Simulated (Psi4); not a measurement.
# UHSE06/cc-pVTZ run of SiH3Se (SMILES [SiH2][SeH])

What is the energy change on altering one bond length of SiH3Se at UHSE06/cc-pVTZ? 

The calculation is run with Psi4 1.11.

### Step 1. The structure to begin with

SiH3Se: 5 atoms, total charge 0, spin state doublet. As SMILES, `[SiH2][SeH]`. The coordinates come from a PBE0-D4/def2-TZVP relaxation. This is one conformer, not always the lowest.

Bond lengths: Si1–Se2 2.272 Å, Si1–H3 1.492 Å, Si1–H4 1.489 Å, Se2–H5 1.469 Å. Angles: Si1–Se2–H5 93.1°, Se2–Si1–H3 111.1°, Se2–Si1–H4 104.9°, H3–Si1–H4 110.2°.

### Step 2. The energy at UHSE06/cc-pVTZ

calc.py reads:

```python
import psi4

psi4.set_memory('1600 MB')
psi4.set_num_threads(1)
psi4.core.set_output_file('psi4.out', False)

molecule = psi4.geometry("""
0 2
Si     0.060900    -0.791800     0.205800
Se     0.776600     1.182400    -0.661900
H     -1.304300    -0.656200     0.791600
H      0.034200    -1.731400    -0.948800
H      0.482600     1.923300     0.572000
units angstrom
symmetry c1
no_reorient
no_com
""")

options = {'basis': 'cc-pVTZ', 'reference': 'uks', 'puream': True, 'e_convergence': 1e-09, 'd_convergence': 1e-08, 'scf_type': 'pk', 'dft_radial_points': 99, 'dft_spherical_points': 590, 'maxiter': 200}
psi4.set_options(options)

e = psi4.energy("hse06")
print(f'total energy {e:.8f} hartree = {e * 27.211386:.5f} eV')
```

Started as:

```console
$ python calc.py
```

psi4.out:

```text
[...]
  Running in c1 symmetry.
[...]
  Nuclear repulsion =  147.937373273399146
[...]
  Multiplicity = 2
[...]
  Nalpha       = 26
  Nbeta        = 25
[...]
    Number of basis functions: 119
[...]
   @UKS iter   1: -2691.82823210117340   -1.99719e+00   1.41788e-02 ADIIS/DIIS
[...]
   @UKS iter  14: -2692.47040953415762    1.81899e-12   3.52724e-09 DIIS
[...]
   @S^2 Observed:                7.535321965E-01
[...]
    Orbital Energies [Eh]
    ---------------------
    Alpha Occupied:
       1A   -454.285735     2A    -66.283201     3A    -58.223476
       4A    -52.226158     5A    -52.225409     6A    -52.223963
       7A     -7.893111     8A     -5.815364     9A     -5.812425
      10A     -5.807295    11A     -5.341266    12A     -3.678273
      13A     -3.674367    14A     -3.672487    15A     -2.139520
      16A     -2.138654    17A     -2.134137    18A     -2.131691
      19A     -2.131005    20A     -0.720409    21A     -0.526803
      22A     -0.402620    23A     -0.353363    24A     -0.330539
      25A     -0.277296    26A     -0.206076
    Alpha Virtual:
[...]
  @UKS Final Energy: -2692.47040953415762
   => Energetics <=
    Nuclear Repulsion Energy =            147.9373732733991460
    One-Electron Energy =               -4041.3861183508270187
    Two-Electron Energy =                1283.8022976601910159
    DFT Exchange-Correlation Energy =     -82.8239621169208533
    Empirical Dispersion Energy =           0.0000000000000000
    VV10 Nonlocal Energy =                  0.0000000000000000
    Total Energy =                      -2692.4704095341576249
[...]
 Multipole Moments:
 ------------------------------------------------------------------------------------
     Multipole            Electronic (a.u.)      Nuclear  (a.u.)        Total (a.u.)
 ------------------------------------------------------------------------------------
 L = 1.  Multiply by 2.5417464519 to convert [e a0] to [Debye]
 Dipole X            :        -50.1323201           50.0201057           -0.1122145
 Dipole Y            :        -54.1378329           54.1446219            0.0067890
 Dipole Z            :         36.5399852          -36.2989933            0.2409920
 Magnitude           :                                                    0.2659235
[...]
```

On the terminal:

```text
total energy -2692.47040953 hartree = -73265.85161 eV
```

Run time: 3.1 min. Hardware: 1 thread of Intel Xeon Platinum 8259CL at 2.50GHz (Skylake/Cascade Lake), shared host; peak memory 1.7 GiB.

### Step 3. The distorted shape, same level

h3sesi.xyz reads:

```xyz
5
H3SeSi
Si    -0.046469    -1.087969     0.335972
Se     0.776600     1.182400    -0.661900
H     -1.411669    -0.952369     0.921772
H     -0.073169    -2.027569    -0.818628
H      0.482600     1.923300     0.572000
```

h3sesi.py reads:

```python
import psi4

psi4.set_memory(1600000000)
psi4.set_num_threads(1)
psi4.core.set_output_file('run.log', False)

with open('h3sesi.xyz') as f:
    atoms = ''.join(f.readlines()[2:])
molecule = psi4.geometry('0 2\n' + atoms + 'symmetry c1\nno_reorient\nno_com')

options = {'basis': 'cc-pVTZ', 'reference': 'uks', 'puream': True, 'e_convergence': 1e-09, 'd_convergence': 1e-08, 'scf_type': 'pk', 'dft_radial_points': 99, 'dft_spherical_points': 590, 'maxiter': 200}
psi4.set_options(options)

E, wfn = psi4.energy('hse06', return_wfn=True)
print(f'total energy {E:.8f} hartree = {E * 27.211386:.5f} eV')
for k, v in sorted(psi4.core.scalar_variables().items()):
    print(f'{k:45s} {v:18.10f}')
```

Started as:

```console
$ python h3sesi.py
```

run.log:

```text
[...]
  Running in c1 symmetry.
[...]
  Nuclear repulsion =  132.137187058902185
[...]
  Multiplicity = 2
[...]
  Nalpha       = 26
  Nbeta        = 25
[...]
    Number of basis functions: 119
[...]
   @UKS iter   1: -2691.76176059492718   -2.13817e+00   1.43547e-02 ADIIS/DIIS
[...]
   @UKS iter  15: -2692.45319267618061   -3.18323e-12   7.04399e-09 DIIS
[...]
   @S^2 Observed:                7.545209941E-01
[...]
    Orbital Energies [Eh]
    ---------------------
    Alpha Occupied:
       1A   -454.279734     2A    -66.305653     3A    -58.216442
       4A    -52.219331     5A    -52.218731     6A    -52.216689
       7A     -7.885058     8A     -5.807149     9A     -5.805216
      10A     -5.798234    11A     -5.360461    12A     -3.697807
      13A     -3.693642    14A     -3.691363    15A     -2.131602
      16A     -2.131033    17A     -2.125097    18A     -2.123479
      19A     -2.122183    20A     -0.692196    21A     -0.535992
      22A     -0.386647    23A     -0.363147    24A     -0.311322
      25A     -0.258263    26A     -0.220779
    Alpha Virtual:
[...]
  @UKS Final Energy: -2692.45319267618061
   => Energetics <=
    Nuclear Repulsion Energy =            132.1371870589021853
    One-Electron Energy =               -4009.9188218681401850
    Two-Electron Energy =                1268.1008236857928750
    DFT Exchange-Correlation Energy =     -82.7723815527355526
    Empirical Dispersion Energy =           0.0000000000000000
    VV10 Nonlocal Energy =                  0.0000000000000000
    Total Energy =                      -2692.4531926761806062
[...]
 Multipole Moments:
 ------------------------------------------------------------------------------------
     Multipole            Electronic (a.u.)      Nuclear  (a.u.)        Total (a.u.)
 ------------------------------------------------------------------------------------
 L = 1.  Multiply by 2.5417464519 to convert [e a0] to [Debye]
 Dipole X            :        -47.0088210           46.7737376           -0.2350833
 Dipole Y            :        -45.5381612           45.1897692           -0.3483920
 Dipole Z            :         32.7273305          -32.3631624            0.3641681
 Magnitude           :                                                    0.5561111
[...]
```

Standard output:

```text
total energy -2692.45319268 hartree = -73265.38311 eV
CURRENT ENERGY                                  -2692.4531926762
CURRENT REFERENCE ENERGY                        -2692.4531926762
DD SOLVATION ENERGY                                 0.0000000000
DFT FUNCTIONAL TOTAL ENERGY                     -2692.4531926762
DFT TOTAL ENERGY                                -2692.4531926762
DFT VV10 ENERGY                                     0.0000000000
DFT XC ENERGY                                     -82.7723815527
GRID ELECTRONS ALPHA                               25.9999999618
GRID ELECTRONS BETA                                24.9999999372
GRID ELECTRONS TOTAL                               50.9999998990
NUCLEAR REPULSION ENERGY                          132.1371870589
ONE-ELECTRON ENERGY                             -4009.9188218681
PCM POLARIZATION ENERGY                             0.0000000000
PE ENERGY                                           0.0000000000
SCF ITERATION ENERGY                            -2692.4531926762
SCF ITERATIONS                                     15.0000000000
SCF TOTAL ENERGY                                -2692.4531926762
TWO-ELECTRON ENERGY                              1268.1008236858
XC GRID RADIAL POINTS                              99.0000000000
XC GRID SPHERICAL POINTS                          590.0000000000
XC GRID TOTAL POINTS                           277491.0000000000
```

Wall time 3.2 min (1 thread of Intel Xeon Platinum 8259CL at 2.50GHz (Skylake/Cascade Lake), shared host); peak memory 1.7 GiB.

### Step 4. What came out

Level: UHSE06/cc-pVTZ.

```
                                                           quantity           value
                                          first shape: total energy  -2692.47041 Eh
                                         first shape: dipole moment          0.68 D
                    first shape: HOMO energy (highest over α and β)        -5.61 eV
                     first shape: LUMO energy (lowest over α and β)        -3.04 eV
                                                  first shape: ⟨S²⟩           0.754
                                      distorted shape: total energy  -2692.45319 Eh
                                     distorted shape: dipole moment          1.41 D
                distorted shape: HOMO energy (highest over α and β)        -6.01 eV
                 distorted shape: LUMO energy (lowest over α and β)        -3.54 eV
                                              distorted shape: ⟨S²⟩           0.755
energy change with the Si1–Se2 bond stretched from 2.272 to 2.613 Å        0.468 eV
```

In words: With the Si1–Se2 bond stretched from 2.272 to 2.613 Å the energy rises by 0.47 eV (45.2 kJ/mol). The first shape isn't relaxed at this level, so the change isn't measured from a minimum.
